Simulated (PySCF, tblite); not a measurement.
# CH₁₀GeOSi₂: geometry, infrared bands and NMR shifts

Wanted: the infrared bands and NMR shifts of CH₁₀GeOSi₂ (`CO[SiH2][SiH2][GeH3]`), by calculation.

The runs use tblite 0.8.0 and PySCF 2.14.0, with density-fitted response routines of our own; the level of theory stands in each step. All values are computed, except where a source is named. Atoms are numbered from 0 throughout.

### Step 1. The starting structure

15 atoms, charge 0, multiplicity 1; geometry from: force field or distance geometry start.

Bonds of the start (Å): C0–O1 1.40, O1–Si2 1.72, Si2–Si3 2.21, Si3–Ge4 2.32, C0–H5 1.10, C0–H6 1.12, C0–H7 1.10, Si2–H8 1.46, Si2–H9 1.46, Si3–H10 1.49, Si3–H11 1.47, Ge4–H12 1.55, Ge4–H13 1.55, Ge4–H14 1.57.

### Step 2. Geometry optimisation with GFN2-xTB

What the job is given:

```
{"job": {"kind": "relax", "xc": "GFN2-xTB", "basis": "xTB"}, "charge": 0, "multiplicity": 1}
C     -3.049800    -0.179800     0.136500
O     -2.003200    -0.642300    -0.664200
Si    -0.606300     0.209600    -0.148700
Si     1.263200    -0.967600    -0.284300
Ge     2.966600     0.606800    -0.397700
H     -2.608500     0.092900     1.103400
H     -3.513300     0.692600    -0.390400
H     -3.801400    -0.971800     0.230000
H     -0.792200     0.618900     1.244900
H     -0.429600     1.397200    -0.981500
H      1.428000    -1.834100     0.913000
H      1.298400    -1.879400    -1.436500
H      2.946400     1.352900     0.957800
H      4.336900    -0.035100    -0.724800
H      2.560300     1.547200    -1.590800
```

Launch:

```console
$ OMP_NUM_THREADS=1 python probes_run.py task.json out
```

One launch serves the whole session: the jobs run in the order shown.

Log:

```text
step      E/eV     max force
  0    -454.05944    2.485
  1    -454.25424    1.305
  2    -454.40304    1.828
  3    -454.50253    1.440
  4    -454.67132    0.575
  5    -454.71191    0.537
  6    -454.76100    0.532
  7    -454.78871    0.512
  8    -454.82028    0.416
  9    -454.83619    0.323
 10    -454.84868    0.312
 11    -454.86216    0.368
 12    -454.88263    0.409
 13    -454.90438    0.350
 14    -454.91621    0.196
 15    -454.92119    0.199
 16    -454.92448    0.191
 17    -454.92811    0.180
 18    -454.93376    0.216
 19    -454.94069    0.244
 20    -454.94880    0.260
 21    -454.95795    0.258
 22    -454.96719    0.207
 23    -454.97347    0.202
 24    -454.97666    0.150
 25    -454.97916    0.127
 26    -454.98224    0.146
 27    -454.98630    0.166
 28    -454.99099    0.212
 29    -454.99545    0.185
 30    -454.99887    0.202
 31    -455.00235    0.196
 32    -455.00563    0.162
 33    -455.00925    0.088
 34    -455.01070    0.085
 35    -455.01308    0.104
 36    -455.01523    0.128
 37    -455.01725    0.097
 38    -455.01810    0.069
 39    -455.01844    0.056
 40    -455.01872    0.063
 41    -455.01919    0.091
 42    -455.01987    0.097
 43    -455.02062    0.091
 44    -455.02123    0.063
 45    -455.02170    0.055
 46    -455.02225    0.069
 47    -455.02307    0.075
 48    -455.02417    0.096
 49    -455.02538    0.084
 50    -455.02647    0.082
 51    -455.02736    0.070
 52    -455.02817    0.078
 53    -455.02891    0.066
 54    -455.02957    0.066
 55    -455.03028    0.074
 56    -455.03118    0.096
 57    -455.03220    0.103
 58    -455.03299    0.060
 59    -455.03340    0.043
 60    -455.03363    0.032
 61    -455.03388    0.051
 62    -455.03417    0.052
 63    -455.03445    0.038
 64    -455.03469    0.045
 65    -455.03495    0.043
 66    -455.03532    0.055
 67    -455.03575    0.052
 68    -455.03607    0.040
 69    -455.03626    0.031
 70    -455.03640    0.030
 71    -455.03658    0.035
 72    -455.03677    0.034
 73    -455.03694    0.031
 74    -455.03707    0.034
 75    -455.03717    0.026
 76    -455.03727    0.022
 77    -455.03733    0.017
 78    -455.03737    0.011
 79    -455.03740    0.011
 80    -455.03744    0.015
 81    -455.03749    0.019
 82    -455.03754    0.015
 83    -455.03758    0.014
 84    -455.03759    0.011
 85    -455.03761    0.010
```

Step by step: (not every step is listed)

```
step  energy from step 0 (eV)  largest force (eV/Å)
   0                   0.0000                2.4854
   1                  -0.1948                1.3047
   2                  -0.3436                1.8282
   3                  -0.4431                1.4396
   4                  -0.6119                0.5747
   5                  -0.6525                0.5372
   6                  -0.7016                0.5321
   7                  -0.7293                0.5118
   8                  -0.7608                0.4160
  15                  -0.8618                0.1989
  22                  -0.9078                0.2066
  29                  -0.9360                0.1848
  36                  -0.9558                0.1280
  43                  -0.9612                0.0910
  50                  -0.9670                0.0822
  57                  -0.9728                0.1027
  64                  -0.9753                0.0448
  71                  -0.9771                0.0350
  78                  -0.9779                0.0112
  80                  -0.9780                0.0151
  81                  -0.9780                0.0186
  82                  -0.9781                0.0154
  83                  -0.9781                0.0139
  84                  -0.9782                0.0109
  85                  -0.9782                0.0096
```

Close pairs (by a distance rule), those that changed most:

```
   bond  before (Å)  after (Å)  change (Å)
 O1–Si2       1.715      1.623      -0.093
Si2–Si3       2.213      2.298      +0.085
Ge4–H14       1.573      1.503      -0.069
Ge4–H13       1.548      1.503      -0.045
Ge4–H12       1.547      1.503      -0.044
  C0–H6       1.120      1.092      -0.027
Si3–H10       1.487      1.472      -0.016
Si3–Ge4       2.322      2.336      +0.014
```

The final coordinates are the input of the step that follows.

### Step 3. Infrared spectrum with GFN2-xTB

What the job is given:

```
{"job": {"kind": "ir", "xc": "GFN2-xTB", "basis": "xTB"}, "charge": 0, "multiplicity": 1}
C     -3.187147    -0.385874     0.125057
O     -1.815185    -0.575849    -0.025932
Si    -0.635981     0.536296     0.051211
Si     1.174479    -0.830567    -0.316452
Ge     3.121755     0.451831    -0.460655
H     -3.418322    -0.022500     1.128976
H     -3.560067     0.339625    -0.601159
H     -3.684755    -1.343049    -0.033875
H     -0.679303     1.242539     1.344201
H     -0.872698     1.600519    -0.941377
H      1.412319    -1.822419     0.744230
H      1.106295    -1.631271    -1.548536
H      3.473172     1.265322     0.753796
H      4.396113    -0.305925    -0.705338
H      3.164911     1.489310    -1.547369
```

Log:

```text
mode    cm-1     km/mol
  1      24.7      0.08
  2      28.0      0.01
  3      63.0      1.16
  4      88.5      0.52
  5     117.1      1.74
  6     120.3      0.89
  7     238.1     11.22
  8     305.4     55.74
  9     344.2     26.89
 10     365.3      2.78
 11     379.7     11.39
 12     449.9     17.96
 13     494.0      2.63
 14     580.3      2.13
 15     600.7     45.71
 16     630.4    861.12
 17     748.8    157.09
 18     765.4      1.71
 19     805.6    596.39
 20     839.6    309.89
 21     862.8    174.25
 22     902.9    141.62
 23     903.7    112.49
 24    1129.7    141.40
 25    1133.2      4.74
 26    1152.6     89.76
 27    1419.0      0.07
 28    1485.7      5.52
 29    1490.7      1.60
 30    1912.8    281.90
 31    2003.5    446.87
 32    2005.1    520.03
 33    2121.8    258.41
 34    2165.3     39.64
 35    2174.1    576.69
 36    2182.5    333.46
 37    2954.0     37.81
 38    2966.8     40.40
 39    2994.1     28.30
```

The strongest bands and the atoms that carry them (share of the mass-weighted mode):

```
cm⁻¹  km/mol                                  atoms
 630   861.1                     H10 40 %, H11 33 %
 806   596.4                     H10 32 %, H11 32 %
 840   309.9  H12 18 %, H14 18 %, H13 17 %, H9 13 %
1913   281.9           H12 34 %, H14 33 %, H13 32 %
2004   446.9                     H12 62 %, H14 29 %
2005   520.0                     H13 59 %, H14 37 %
2174   576.7                     H10 68 %, H11 22 %
2182   333.5                     H11 64 %, H10 18 %
```

### Step 4. NMR shieldings: PBE0/pcSseg-1

The job, as its differences from that of step 3:

```diff
@@ -1,2 +1,2 @@
-{"job": {"kind": "ir", "xc": "GFN2-xTB", "basis": "xTB"}, "charge": 0, "multiplicity": 1}
+{"job": {"kind": "nmr", "xc": "PBE0", "basis": "pcSseg-1"}, "charge": 0, "multiplicity": 1}
 C     -3.187147    -0.385874     0.125057
```

With the program's defaults for keys left out, this is: GIAO PBE0/pcSseg-1 NMR shielding, non-relativistic, gas phase.

Log:

```text
coarse grid: 55320 points
cycle   1  E = -2774.3365391694  dE = -4.046e-01  |g| = 1.036e+00  |ddm| = 3.453e+00
cycle   2  E = -2774.1807922784  dE =  1.557e-01  |g| = 1.331e+00  |ddm| = 1.817e+00
cycle   3  E = -2774.4345973017  dE = -2.538e-01  |g| = 2.345e-01  |ddm| = 1.443e+00
cycle   4  E = -2774.4437120891  dE = -9.115e-03  |g| = 6.042e-02  |ddm| = 2.090e-01
cycle   5  E = -2774.4440347340  dE = -3.226e-04  |g| = 9.312e-03  |ddm| = 4.160e-02
cycle   6  E = -2774.4440481582  dE = -1.342e-05  |g| = 1.665e-03  |ddm| = 1.070e-02
cycle   7  E = -2774.4440490163  dE = -8.581e-07  |g| = 4.132e-04  |ddm| = 2.926e-03
final grid: 113032 points
cycle   8  E = -2774.4440571482  dE = -4.398e-08  |g| = 3.994e-04  |ddm| = 1.716e-03
cycle   9  E = -2774.4440571410  dE =  7.184e-09  |g| = 4.514e-04  |ddm| = 9.444e-04
cycle  10  E = -2774.4440571917  dE = -5.073e-08  |g| = 7.502e-05  |ddm| = 5.128e-04
cycle  11  E = -2774.4440571927  dE = -9.568e-10  |g| = 8.579e-06  |ddm| = 5.618e-05
converged SCF energy = -2774.4440571927

GIAO shielding tensors (ppm)
atom      isotropic    diamagn.    paramagn.     s11        s22        s33       span
  0 C      130.691     240.172    -109.481    102.934    102.984    186.155     83.220
  1 O      347.345     400.836     -53.491    300.086    359.217    382.733     82.647
  2 Si     369.133     880.950    -511.818    294.971    336.118    476.309    181.338
  3 Si     474.090     881.157    -407.067    445.526    486.803    489.942     44.416
  4 Ge    1722.167    2756.697   -1034.529   1699.241   1710.494   1756.767     57.525
  5 H       28.098      27.585       0.513     24.012     25.641     34.641     10.629
  6 H       28.153      27.490       0.663     24.113     25.700     34.646     10.533
  7 H       27.716      27.005       0.711     23.235     25.378     34.535     11.300
  8 H       26.400      30.563      -4.163     22.986     25.847     30.367      7.381
  9 H       26.421      30.542      -4.121     22.926     25.980     30.356      7.430
 10 H       28.069      29.633      -1.565     24.003     26.240     33.964      9.961
 11 H       28.075      29.614      -1.539     23.958     26.272     33.996     10.038
 12 H       28.820      29.444      -0.625     22.197     23.324     40.938     18.742
 13 H       28.634      28.607       0.027     22.031     22.597     41.274     19.243
 14 H       28.798      29.401      -0.603     22.163     23.321     40.911     18.748
```

Run time: 62 s. Hardware: 1 thread of Intel Xeon at 2.50GHz, shared host; peak memory 0.88 GiB.

Shifts follow as δ = σ(reference) − σ, with reference shieldings (ppm) from runs at the same level and on the same kind of geometry: 1H TMS 31.72, 13C TMS 186.9, 29Si TMS 349.2, 17O H2O 336.1, 73Ge GeMe4 1331. The references are single molecules in the gas phase, so shifts against H2O, NH3, PH3, H3PO4 or CFCl3 are not on the usual liquid scales and can be off by tens of ppm. Atoms listed in one row are averaged.

```
        atoms                              environment  σ (ppm)  δ (ppm)
           C0                methyl carbon bonded to O    130.7     56.2
       H8, H9    hydrogen on a silicon bonded to O, Si    26.41     5.31
   H5, H6, H7  hydrogen on a methyl carbon bonded to O    27.99     3.73
     H10, H11   hydrogen on a silicon bonded to Ge, Si    28.07     3.65
H12, H13, H14     hydrogen on a germanium bonded to Si    28.75     2.97
           O1                   oxygen bonded to C, Si    347.3    -11.3
          Si2             silicon bonded to O, Si, 2 H    369.1    -20.0
          Si3            silicon bonded to Ge, Si, 2 H    474.1   -124.9
          Ge4              germanium bonded to Si, 3 H     1722     -391
```

The run also stored atomic charges by several schemes (e):

```
atoms  Mulliken    IAO  Hirshfeld  ESP fit
   C0      0.00  -0.20      -0.03    -0.21
   O1     -0.64  -0.64      -0.23    -0.32
  Si2      0.63   0.74       0.31     0.52
  Si3      0.13   0.17       0.16    -0.07
  Ge4     -0.19   0.16       0.18     0.20
```

Mayer bond orders: C0–O1 0.89, O1–Si2 0.96, Si2–Si3 0.90, Si3–Ge4 0.88.

### Step 5. What came out

| quantity | value |
| --- | --- |
| strongest single infrared mode (GFN2-xTB) | 630 cm⁻¹, 861 km/mol |
| zero-point energy (GFN2-xTB) | 60.0 kcal/mol |
| 13C shifts against TMS (PBE0/pcSseg-1) | 56.2 ppm |
| 1H shifts against TMS (PBE0/pcSseg-1, means over atoms taken as alike) | 5.31, 3.73, 3.65, 2.97 ppm |
| 17O shifts against H2O (PBE0/pcSseg-1) | -11.3 ppm |
| 29Si shifts against TMS (PBE0/pcSseg-1) | -20.0, -124.9 ppm |
| 73Ge shifts against GeMe4 (PBE0/pcSseg-1) | -391 ppm |

What this shows: Over 85 steps the energy fell by 0.978 eV; of the close pairs, O1–Si2 changed most, 1.715 to 1.623 Å. No mode is imaginary among the 39: a minimum at this level. The strongest single mode, at 630 cm⁻¹, moves mainly H10 and H11. GFN2-xTB is a fitted tight-binding method: band positions and strengths are rough. Its intensities can rank the bands wrongly. At PBE0/pcSseg-1: Shielding is most anisotropic at Si2 (span 181 ppm, paramagnetic term -512 ppm). Spin-orbit coupling is left out, which matters for shieldings and couplings at and beside the heavy atoms.
